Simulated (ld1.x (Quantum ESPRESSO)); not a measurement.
**How the radius of the local potential shapes a PAW potential for Rn**

Aim: generate and test one potential in full, then change the radius of the local potential and see what happens to hardness, ghosts and transferability.

Program: ld1.x (Quantum ESPRESSO) 7.5. Reference atom: PW91, non-relativistic, spherical and spin-unpolarised. All values are calculated.

1 further run of the same task is left out (it didn't finish).

## (1) The atom and the settings

Typed settings, in words:

- element: radon (Rn, Z = 86)
- type: PAW
- frozen core: [Xe] 4f14
- valence charge: 18
- reference configuration: 5d10 6s2 6p4 (charge +2)
- partial waves: 6s (bound): rcut 1.55, rcutus 1.95 bohr; 6s channel at -0.35 Ry: rcut 1.55, rcutus 1.95 bohr; 6p (bound): rcut 1.60, rcutus 2.10 bohr; 6p channel at 3.35 Ry: rcut 1.60, rcutus 2.10 bohr; 5d (bound): rcut 1.35, rcutus 1.50 bohr; 5d channel at -4.9 Ry: rcut 1.35, rcutus 1.50 bohr
- local potential: all-electron potential smoothed inside 1.74 bohr (lloc = -1)
- core correction: Bessel-smoothed model core, default radius (core density twice the valence density)
- augmentation charge: PSQ, inside the norm-conserving radii

The nodes and maxima of the atom's own shells, from an earlier all-electron run, set the scale for the radii.

All-electron outer shells of the reference configuration (PW91, non-relativistic, ld1.x):

```
shell  level (eV)  outermost node (bohr)  outermost maximum (bohr)
   5p     -139.48                   0.47                      0.84
   5d      -71.33                   0.48                      0.94
   6s      -34.68                   1.01                      1.84
   6p      -24.75                   1.08                      2.06
   5f       -7.94                   0.51                      1.66
```

## (2) Generation of the first potential

File Rn.in:

```
 &input
   title='Rn', zed=86., rel=0, dft='PW91', iswitch=3,
   config='[Xe] 4f14 5d10 6s2 6p4',
   nld=3, rlderiv=2.30, eminld=-7.0, emaxld=5.0, deld=0.02
 /
 &inputp
   pseudotype=3, lpaw=.true., tm=.true., lloc=-1, rcloc=1.74,
   nlcc=.true., new_core_ps=.true.,
   which_augfun='PSQ', rmatch_augfun_nc=.true.,
   file_pseudopw='Rn.UPF', file_wfcaegen='ae.wfc', file_wfcncgen='nc.wfc', file_beta='beta', file_chi='chi', file_wfcusgen='us.wfc'
 /
6
6S  1  0   2.00   0.00  1.55  1.95  0.0
6S  1  0   0.00  -0.35  1.55  1.95  0.0
6P  2  1   4.00   0.00  1.60  2.10  0.0
6P  2  1   0.00   3.35  1.60  2.10  0.0
5D  3  2  10.00   0.00  1.35  1.50  0.0
5D  3  2   0.00  -4.90  1.35  1.50  0.0
 &test
   configts(1)='5d10 6s2 6p4'
 /
```

Started as:

```bash
$ ld1.x < Rn.in > Rn.out
```

What the program wrote to Rn.out (without the banner and most projector matrices):

```text
     Program LD1 v.7.5
     --------------------------- All-electron run ----------------------------

     Rn

     atomic number is 86.00
     dft =PW91   lsd =0 sic =0 latt =0  beta=0.20 tr2=1.0E-14
     Exchange-correlation= PW91
                           (   1   4   2   2   0   0   0)
     mesh =1285 r(mesh) =  99.05277 a.u. xmin = -7.00 dx = 0.01250
     1 Ry =  13.60569312 eV

     n l     nl                  e(Ry)          e(Ha)          e(eV)
     1 0     1S 1( 2.00)     -6415.5098     -3207.7549    -87287.4577
     2 0     2S 1( 2.00)     -1095.2254      -547.6127    -14901.3006
     2 1     2P 1( 6.00)     -1056.8755      -528.4378    -14379.5240
     3 0     3S 1( 2.00)      -268.3234      -134.1617     -3650.7263
     3 1     3P 1( 6.00)      -249.8587      -124.9294     -3399.5014
     4 0     4S 1( 2.00)       -63.9962       -31.9981      -870.7130
     4 1     4P 1( 6.00)       -55.7168       -27.8584      -758.0650
     3 2     3D 1(10.00)      -215.3617      -107.6809     -2930.1455
     5 0     5S 1( 2.00)       -13.2206        -6.6103      -179.8757
     5 1     5P 1( 6.00)       -10.2514        -5.1257      -139.4773
     4 2     4D 1(10.00)       -40.3585       -20.1793      -549.1060
     4 3     4F 1(14.00)       -19.3298        -9.6649      -262.9947
     5 2     5D 1(10.00)        -5.2426        -2.6213       -71.3286
     6 0     6S 1( 2.00)        -2.5493        -1.2747       -34.6855
     6 1     6P 1( 4.00)        -1.8190        -0.9095       -24.7489

     final scf error:  5.8E-15 reached in  23 iterations

     Etot =  -43742.534002 Ry,  -21871.267001 Ha, -595147.494057 eV

     Ekin =   43732.791977 Ry,   21866.395988 Ha,  595014.947046 eV
     Encl = -103835.012819 Ry,  -51917.506409 Ha,-1412747.319832 eV
     Eh   =   17144.601247 Ry,    8572.300624 Ha,  233264.183283 eV
     Exc  =    -784.914407 Ry,    -392.457204 Ha,  -10679.304554 eV

     normalization and overlap integrals

     s(1S/1S) =  1.000000  <r> =   0.0176  <r2> =    0.0004  r(max) =   0.0116
     s(2S/2S) =  1.000000  <r> =   0.0738  <r2> =    0.0064  r(max) =   0.0637
     s(2P/2P) =  1.000000  <r> =   0.0623  <r2> =    0.0047  r(max) =   0.0490
     s(3S/3S) =  1.000000  <r> =   0.1849  <r2> =    0.0389  r(max) =   0.1730
     s(3P/3P) =  1.000000  <r> =   0.1757  <r2> =    0.0357  r(max) =   0.1605
     s(4S/4S) =  1.000000  <r> =   0.4002  <r2> =    0.1802  r(max) =   0.3803
     s(4P/4P) =  1.000000  <r> =   0.4014  <r2> =    0.1825  r(max) =   0.3756
     s(3D/3D) =  1.000000  <r> =   0.1527  <r2> =    0.0272  r(max) =   0.1266
     s(5S/5S) =  1.000000  <r> =   0.8592  <r2> =    0.8248  r(max) =   0.8051
     s(5P/5P) =  1.000000  <r> =   0.9083  <r2> =    0.9263  r(max) =   0.8358
     s(4D/4D) =  1.000000  <r> =   0.4017  <r2> =    0.1856  r(max) =   0.3663
     s(4F/4F) =  1.000000  <r> =   0.3993  <r2> =    0.1880  r(max) =   0.3153
     s(5D/5D) =  1.000000  <r> =   1.0590  <r2> =    1.2791  r(max) =   0.9353
     s(6S/6S) =  1.000000  <r> =   2.0168  <r2> =    4.5391  r(max) =   1.8370
     s(6P/6P) =  1.000000  <r> =   2.3046  <r2> =    5.9557  r(max) =   2.0558

     ------------------------ End of All-electron run ------------------------

     --------------------- Generating PAW atomic setup --------------------

      Generating local potential from pseudized AE potential:
      Matching radius rcloc =   1.7400

      Local pseudo, rcloc= 1.726 Estimated cut-off energy=     8.03 Ry

      Computing core charge for nlcc:

       r > 0.75 : true rho core
      Core charge pseudized with two Bessel functions
      Integrated core pseudo-charge :  23.38
      Wfc-us  6S rcutus= 1.956  Estimated cut-off energy=    12.06 Ry
      Wfc-us  6S rcutus= 1.956  Estimated cut-off energy=    15.85 Ry
      Wfc-us  6P rcutus= 2.108  Estimated cut-off energy=    17.00 Ry
      Wfc-us  6P rcutus= 2.108  Estimated cut-off energy=    29.63 Ry
      Wfc-us  5D rcutus= 1.485  Estimated cut-off energy=    54.51 Ry
      Wfc-us  5D rcutus= 1.485  Estimated cut-off energy=    56.57 Ry

     Required augmentation: PSQ   radius:    2.100000

     Q pseudized with Bessel functions
     Expected ecutrho=     227.3082 due to l1=  2   l2=  2

     Estimated PAW energy = -972.099358 Ryd

     The PAW screened D coefficients
     3.32345     2.86923     0.00000     0.00000     0.00000     0.00000
     2.86923     2.49310     0.00000     0.00000     0.00000     0.00000
     0.00000     0.00000     1.61102     1.84994     0.00000     0.00000
     0.00000     0.00000     1.84994     2.36958     0.00000     0.00000
     0.00000     0.00000     0.00000     0.00000    -3.30380    -1.79838
     0.00000     0.00000     0.00000     0.00000    -1.79838    -0.97875

     The PAW descreened D coefficients (US)
     2.49169     1.99688     0.00000     0.00000     0.00000     0.00000
     1.99688     1.60137     0.00000     0.00000     0.00000     0.00000
     0.00000     0.00000     1.69014     1.72738     0.00000     0.00000
     0.00000     0.00000     1.72738     1.83831     0.00000     0.00000
     0.00000     0.00000     0.00000     0.00000    -0.51309    -0.25833
     0.00000     0.00000     0.00000     0.00000    -0.25833    -0.12842

     ------------------- End of pseudopotential generation -------------------

     [... the all-electron block is printed once more ...]


     Computing logarithmic derivative in   2.28627
     Computing logarithmic derivative in   2.28627
     Computing the partial wave expansion
     R is outside the sphere for l=    0 j= 0.00
     R is outside the sphere for l=    0 j= 0.00
     R is outside the sphere for l=    1 j= 0.00
     R is outside the sphere for l=    1 j= 0.00
     R is outside the sphere for l=    2 j= 0.00
     R is outside the sphere for l=    2 j= 0.00

     ---------------------- Testing the pseudopotential ----------------------

     Rn

     atomic number is 86.00   valence charge is 18.00
     dft = SLA  PW   GGX  GGC   lsd =0 sic =0 latt =0  beta=0.20 tr2=1.0E-14
     mesh =1285 r(mesh) =  99.05277 xmin = -7.00 dx = 0.01250

     n l     nl             e AE (Ry)        e PS (Ry)    De AE-PS (Ry)
     3 2     5D   1(10.00)       -5.24256       -5.24258        0.00002
     1 0     6S   1( 2.00)       -2.54934       -2.54935        0.00001
     2 1     6P   1( 4.00)       -1.81901       -1.81902        0.00001

     eps = 8.7E-15  iter =  5

     Etot =  -43742.534002 Ry,  -21871.267001 Ha, -595147.494057 eV
     Etotps =  -972.099609 Ry,    -486.049804 Ha,  -13226.088959 eV

     Ekin =     420.435312 Ry,     210.217656 Ha,    5720.313839 eV
     Encl =    -767.183502 Ry,    -383.591751 Ha,  -10438.063299 eV
     Ehrt =     159.562867 Ry,      79.781434 Ha,    2170.963408 eV
     Ecxc =    -784.914286 Ry,    -392.457143 Ha,  -10679.302907 eV
     (Ecc =     -73.970294 Ry,     -36.985147 Ha,   -1006.417115 eV)

     ---------------------- End of pseudopotential test ----------------------
```

Run time: 1.5 s. Hardware: 1 thread, shared host. This counts the later configuration tests of the new file too.

All-electron and pseudo partial waves u(r) = r·R(r), from the program's wave files:

| r (bohr) | 5d AE | 5d PS | 6s AE | 6s PS |
| --- | --- | --- | --- | --- |
| 0.105 | 0.4043 | 0.0053 | -0.1306 | 0.0498 |
| 0.210 | -0.2666 | 0.0405 | 0.0211 | 0.1004 |
| 0.315 | -0.5982 | 0.1263 | 0.2998 | 0.1527 |
| 0.420 | -0.2992 | 0.2677 | 0.1008 | 0.2073 |
| 0.525 | 0.2075 | 0.4522 | -0.2219 | 0.2645 |
| 0.630 | 0.6510 | 0.6534 | -0.4180 | 0.3243 |
| 0.735 | 0.9442 | 0.8382 | -0.4380 | 0.3864 |
| 0.840 | 1.0899 | 0.9759 | -0.3229 | 0.4499 |
| 0.945 | 1.1225 | 1.0470 | -0.1334 | 0.5139 |
| 1.050 | 1.0802 | 1.0473 | 0.0804 | 0.5770 |
| 1.155 | 0.9948 | 0.9880 | 0.2850 | 0.6375 |
| 1.260 | 0.8891 | 0.8905 | 0.4623 | 0.6936 |
| 1.365 | 0.7777 | 0.7786 | 0.6045 | 0.7434 |
| 1.470 | 0.6697 | 0.6697 | 0.7104 | 0.7852 |
| 1.575 | 0.5700 | 0.5700 | 0.7826 | 0.8171 |
| 1.680 | 0.4808 | 0.4808 | 0.8255 | 0.8379 |
| 1.785 | 0.4027 | 0.4027 | 0.8436 | 0.8464 |
| 1.890 | 0.3353 | 0.3353 | 0.8417 | 0.8419 |
| 1.995 | 0.2779 | 0.2779 | 0.8242 | 0.8242 |
| 2.100 | 0.2294 | 0.2294 | 0.7950 | 0.7950 |
| 2.205 | 0.1887 | 0.1887 | 0.7572 | 0.7572 |
| 2.310 | 0.1547 | 0.1547 | 0.7137 | 0.7137 |
| 2.415 | 0.1265 | 0.1265 | 0.6667 | 0.6667 |
| 2.520 | 0.1033 | 0.1033 | 0.6180 | 0.6180 |
| 2.625 | 0.0841 | 0.0841 | 0.5691 | 0.5691 |
| 2.730 | 0.0683 | 0.0683 | 0.5209 | 0.5209 |

## (3) Configuration tests

File Rn.test.in:

```
 &input
   title='Rn', zed=86., rel=0, dft='PW91', iswitch=2,
   config='[Xe] 4f14 5d10 6s2 6p4'
 /
 &test
   file_pseudo='Rn.UPF', nconf=8,
   configts(1)='5d10 6s2 6p4',
   configts(2)='5d10 6s2 6p6',
   configts(3)='5d10 6s2 6p5',
   configts(4)='5d10 6s2 6p3',
   configts(5)='5d10 6s2 6p2',
   configts(6)='5d10 6s2 6p5.5',
   configts(7)='5d9 6s2 6p6',
   configts(8)='5d10 6s1 6p6'
 /
```

Started as:

```bash
$ ld1.x < Rn.test.in > Rn.test.out
```

Rn.test.out, the pseudopotential blocks:

```text
     ---------------------- Testing the pseudopotential ----------------------

     Rn

     atomic number is 86.00   valence charge is 18.00
     dft =SLA  PW   GGX  GGC   lsd =0 sic =0 latt =0  beta=0.20 tr2=1.0E-14
     mesh =1285 r(mesh) =  99.05277 xmin = -7.00 dx = 0.01250

     n l     nl             e AE (Ry)        e PS (Ry)    De AE-PS (Ry)
     3 2     5D   1(10.00)       -5.24256       -5.24258        0.00002
     1 0     6S   1( 2.00)       -2.54934       -2.54935        0.00001
     2 1     6P   1( 4.00)       -1.81901       -1.81902        0.00001

     eps = 9.3E-15  iter =  5

     Etot =  -43742.534002 Ry,  -21871.267001 Ha, -595147.494053 eV
     Etotps =  -972.099609 Ry,    -486.049804 Ha,  -13226.088959 eV

     Ekin =     420.435312 Ry,     210.217656 Ha,    5720.313839 eV
     Encl =    -767.183502 Ry,    -383.591751 Ha,  -10438.063299 eV
     Ehrt =     159.562867 Ry,      79.781434 Ha,    2170.963408 eV
     Ecxc =    -784.914286 Ry,    -392.457143 Ha,  -10679.302907 eV
     (Ecc =     -73.970294 Ry,     -36.985147 Ha,   -1006.417115 eV)

     ---------------------- End of pseudopotential test ----------------------

     ---------------------- Testing the pseudopotential ----------------------

     Rn

     atomic number is 86.00   valence charge is 18.00
     dft =SLA  PW   GGX  GGC   lsd =0 sic =0 latt =0  beta=0.20 tr2=1.0E-14
     mesh =1285 r(mesh) =  99.05277 xmin = -7.00 dx = 0.01250

     n l     nl             e AE (Ry)        e PS (Ry)    De AE-PS (Ry)
     3 2     5D   1(10.00)       -3.81858       -3.81812       -0.00045
     1 0     6S   1( 2.00)       -1.24137       -1.24146        0.00009
     2 1     6P   1( 6.00)       -0.57883       -0.57896        0.00013

     eps = 6.6E-15  iter = 22

     Etot =  -43744.896288 Ry,  -21872.448144 Ha, -595179.634598 eV
     Etotps =  -974.461992 Ry,    -487.230996 Ha,  -13258.230817 eV
     dEtot_ae =      -2.362287 Ry
     dEtot_ps =      -2.362383 Ry,   Delta E=       0.000096 Ry

     Ekin =     423.293868 Ry,     211.646934 Ha,    5759.206463 eV
     Encl =    -794.504188 Ry,    -397.252094 Ha,  -10809.780164 eV
     Ehrt =     182.972398 Ry,      91.486199 Ha,    2489.466298 eV
     Ecxc =    -786.224069 Ry,    -393.112035 Ha,  -10697.123414 eV
     (Ecc =     -73.970294 Ry,     -36.985147 Ha,   -1006.417115 eV)

     ---------------------- End of pseudopotential test ----------------------

     ---------------------- Testing the pseudopotential ----------------------

     Rn

     atomic number is 86.00   valence charge is 18.00
     dft =SLA  PW   GGX  GGC   lsd =0 sic =0 latt =0  beta=0.20 tr2=1.0E-14
     mesh =1285 r(mesh) =  99.05277 xmin = -7.00 dx = 0.01250

     n l     nl             e AE (Ry)        e PS (Ry)    De AE-PS (Ry)
     3 2     5D   1(10.00)       -4.49364       -4.49315       -0.00049
     1 0     6S   1( 2.00)       -1.86789       -1.86791        0.00002
     2 1     6P   1( 5.00)       -1.17232       -1.17237        0.00005

     eps = 3.1E-15  iter = 21

     Etot =  -43744.025742 Ry,  -21872.012871 Ha, -595167.790209 eV
     Etotps =  -973.591363 Ry,    -486.795681 Ha,  -13246.385308 eV
     dEtot_ae =      -1.491740 Ry
     dEtot_ps =      -1.491754 Ry,   Delta E=       0.000014 Ry

     Ekin =     422.293319 Ry,     211.146660 Ha,    5745.593311 eV
     Encl =    -781.801740 Ry,    -390.900870 Ha,  -10636.954563 eV
     Ehrt =     171.528151 Ry,      85.764076 Ha,    2333.759389 eV
     Ecxc =    -785.611093 Ry,    -392.805547 Ha,  -10688.783445 eV
     (Ecc =     -73.970294 Ry,     -36.985147 Ha,   -1006.417115 eV)

     ---------------------- End of pseudopotential test ----------------------

     ---------------------- Testing the pseudopotential ----------------------

     Rn

     atomic number is 86.00   valence charge is 18.00
     dft =SLA  PW   GGX  GGC   lsd =0 sic =0 latt =0  beta=0.20 tr2=1.0E-14
     mesh =1285 r(mesh) =  99.05277 xmin = -7.00 dx = 0.01250

     n l     nl             e AE (Ry)        e PS (Ry)    De AE-PS (Ry)
     3 2     5D   1(10.00)       -6.05297       -6.05448        0.00151
     1 0     6S   1( 2.00)       -3.27451       -3.27473        0.00022
     2 1     6P   1( 3.00)       -2.50839       -2.50857        0.00018

     eps = 4.4E-15  iter = 12

     Etot =  -43740.373527 Ry,  -21870.186763 Ha, -595118.099288 eV
     Etotps =  -969.939083 Ry,    -484.969542 Ha,  -13196.693514 eV
     dEtot_ae =       2.160475 Ry
     dEtot_ps =       2.160525 Ry,   Delta E=      -0.000050 Ry

     Ekin =     417.604916 Ry,     208.802458 Ha,    5681.804336 eV
     Encl =    -750.759801 Ry,    -375.379900 Ha,  -10214.607460 eV
     Ehrt =     147.368083 Ry,      73.684042 Ha,    2005.044917 eV
     Ecxc =    -784.152282 Ry,    -392.076141 Ha,  -10668.935306 eV
     (Ecc =     -73.970294 Ry,     -36.985147 Ha,   -1006.417115 eV)

     ---------------------- End of pseudopotential test ----------------------

     ---------------------- Testing the pseudopotential ----------------------

     Rn

     atomic number is 86.00   valence charge is 18.00
     dft =SLA  PW   GGX  GGC   lsd =0 sic =0 latt =0  beta=0.20 tr2=1.0E-14
     mesh =1285 r(mesh) =  99.05277 xmin = -7.00 dx = 0.01250

     n l     nl             e AE (Ry)        e PS (Ry)    De AE-PS (Ry)
     3 2     5D   1(10.00)       -6.91685       -6.92135        0.00450
     1 0     6S   1( 2.00)       -4.03584       -4.03668        0.00083
     2 1     6P   1( 2.00)       -3.23317       -3.23400        0.00082

     eps = 7.9E-15  iter = 10

     Etot =  -43737.505437 Ry,  -21868.752719 Ha, -595079.076943 eV
     Etotps =  -967.070563 Ry,    -483.535282 Ha,  -13157.665309 eV
     dEtot_ae =       5.028565 Ry
     dEtot_ps =       5.029045 Ry,   Delta E=      -0.000481 Ry

     Ekin =     413.690018 Ry,     206.845009 Ha,    5628.539428 eV
     Encl =    -732.564205 Ry,    -366.282102 Ha,   -9967.043764 eV
     Ehrt =     135.142653 Ry,      67.571327 Ha,    1838.709467 eV
     Ecxc =    -783.339029 Ry,    -391.669514 Ha,  -10657.870440 eV
     (Ecc =     -73.970294 Ry,     -36.985147 Ha,   -1006.417115 eV)

     ---------------------- End of pseudopotential test ----------------------

     ---------------------- Testing the pseudopotential ----------------------

     Rn

     atomic number is 86.00   valence charge is 18.00
     dft =SLA  PW   GGX  GGC   lsd =0 sic =0 latt =0  beta=0.20 tr2=1.0E-14
     mesh =1285 r(mesh) =  99.05277 xmin = -7.00 dx = 0.01250

     n l     nl             e AE (Ry)        e PS (Ry)    De AE-PS (Ry)
     3 2     5D   1(10.00)       -4.14582       -4.14530       -0.00052
     1 0     6S   1( 2.00)       -1.54681       -1.54686        0.00005
     2 1     6P   1( 5.50)       -0.86804       -0.86813        0.00009

     eps = 6.4E-15  iter = 20

     Etot =  -43744.535253 Ry,  -21872.267627 Ha, -595174.722464 eV
     Etotps =  -974.100902 Ry,    -487.050451 Ha,  -13253.317947 eV
     dEtot_ae =      -2.001251 Ry
     dEtot_ps =      -2.001294 Ry,   Delta E=       0.000042 Ry

     Ekin =     422.893220 Ry,     211.446610 Ha,    5753.755371 eV
     Encl =    -788.404180 Ry,    -394.202090 Ha,  -10726.785333 eV
     Ehrt =     177.339618 Ry,      88.669809 Ha,    2412.828419 eV
     Ecxc =    -785.929560 Ry,    -392.964780 Ha,  -10693.116404 eV
     (Ecc =     -73.970294 Ry,     -36.985147 Ha,   -1006.417115 eV)

     ---------------------- End of pseudopotential test ----------------------

     ---------------------- Testing the pseudopotential ----------------------

     Rn

     atomic number is 86.00   valence charge is 18.00
     dft =SLA  PW   GGX  GGC   lsd =0 sic =0 latt =0  beta=0.20 tr2=1.0E-14
     mesh =1285 r(mesh) =  99.05277 xmin = -7.00 dx = 0.01250

     n l     nl             e AE (Ry)        e PS (Ry)    De AE-PS (Ry)
     3 2     5D   1( 9.00)       -4.88463       -4.89466        0.01003  !
     1 0     6S   1( 2.00)       -1.99698       -1.99761        0.00063
     2 1     6P   1( 6.00)       -1.26312       -1.26371        0.00059

     eps = 7.7E-16  iter = 13

     Etot =  -43740.554094 Ry,  -21870.277047 Ha, -595120.556036 eV
     Etotps =  -970.114839 Ry,    -485.057419 Ha,  -13199.084793 eV
     dEtot_ae =       1.979908 Ry
     dEtot_ps =       1.984770 Ry,   Delta E=      -0.004862 Ry

     Ekin =     413.439970 Ry,     206.719985 Ha,    5625.137359 eV
     Encl =    -765.818501 Ry,    -382.909250 Ha,  -10419.491510 eV
     Ehrt =     166.901615 Ry,      83.450808 Ha,    2270.812158 eV
     Ecxc =    -784.637924 Ry,    -392.318962 Ha,  -10675.542800 eV
     (Ecc =     -73.970294 Ry,     -36.985147 Ha,   -1006.417115 eV)

     ---------------------- End of pseudopotential test ----------------------

     ---------------------- Testing the pseudopotential ----------------------

     Rn

     atomic number is 86.00   valence charge is 18.00
     dft =SLA  PW   GGX  GGC   lsd =0 sic =0 latt =0  beta=0.20 tr2=1.0E-14
     mesh =1285 r(mesh) =  99.05277 xmin = -7.00 dx = 0.01250

     n l     nl             e AE (Ry)        e PS (Ry)    De AE-PS (Ry)
     3 2     5D   1(10.00)       -4.56605       -4.56627        0.00021
     1 0     6S   1( 1.00)       -1.90882       -1.90890        0.00009
     2 1     6P   1( 6.00)       -1.20578       -1.20584        0.00006

     eps = 7.9E-16  iter = 12

     Etot =  -43743.326414 Ry,  -21871.663207 Ha, -595158.275372 eV
     Etotps =  -972.892044 Ry,    -486.446022 Ha,  -13236.870596 eV
     dEtot_ae =      -0.792412 Ry
     dEtot_ps =      -0.792436 Ry,   Delta E=       0.000023 Ry

     Ekin =     421.417492 Ry,     210.708746 Ha,    5733.677079 eV
     Encl =    -779.331490 Ry,    -389.665745 Ha,  -10603.345088 eV
     Ehrt =     170.528907 Ry,      85.264454 Ha,    2320.163980 eV
     Ecxc =    -785.506954 Ry,    -392.753477 Ha,  -10687.366566 eV
     (Ecc =     -73.970294 Ry,     -36.985147 Ha,   -1006.417115 eV)

     ---------------------- End of pseudopotential test ----------------------
```

Excitation and ionisation energies from 5d10 6s2 6p4, with the error of the potential.

| valence configuration | charge | ΔE all-electron (eV) | error AE − PS (meV) |
| --- | --- | --- | --- |
| 5d10 6s2 6p6 | 0 | -32.141 | +1.3 |
| 5d10 6s2 6p5 | +1 | -20.296 | +0.2 |
| 5d10 6s2 6p3 | +3 | 29.395 | -0.7 |
| 5d10 6s2 6p2 | +4 | 68.417 | -6.5 |
| 5d10 6s2 6p5.5 | +0.5 | -27.228 | +0.6 |
| 5d9 6s2 6p6 | +1 | 26.938 | -66 |
| 5d10 6s1 6p6 | +1 | -10.781 | +0.3 |

[end of part 1 of 2]
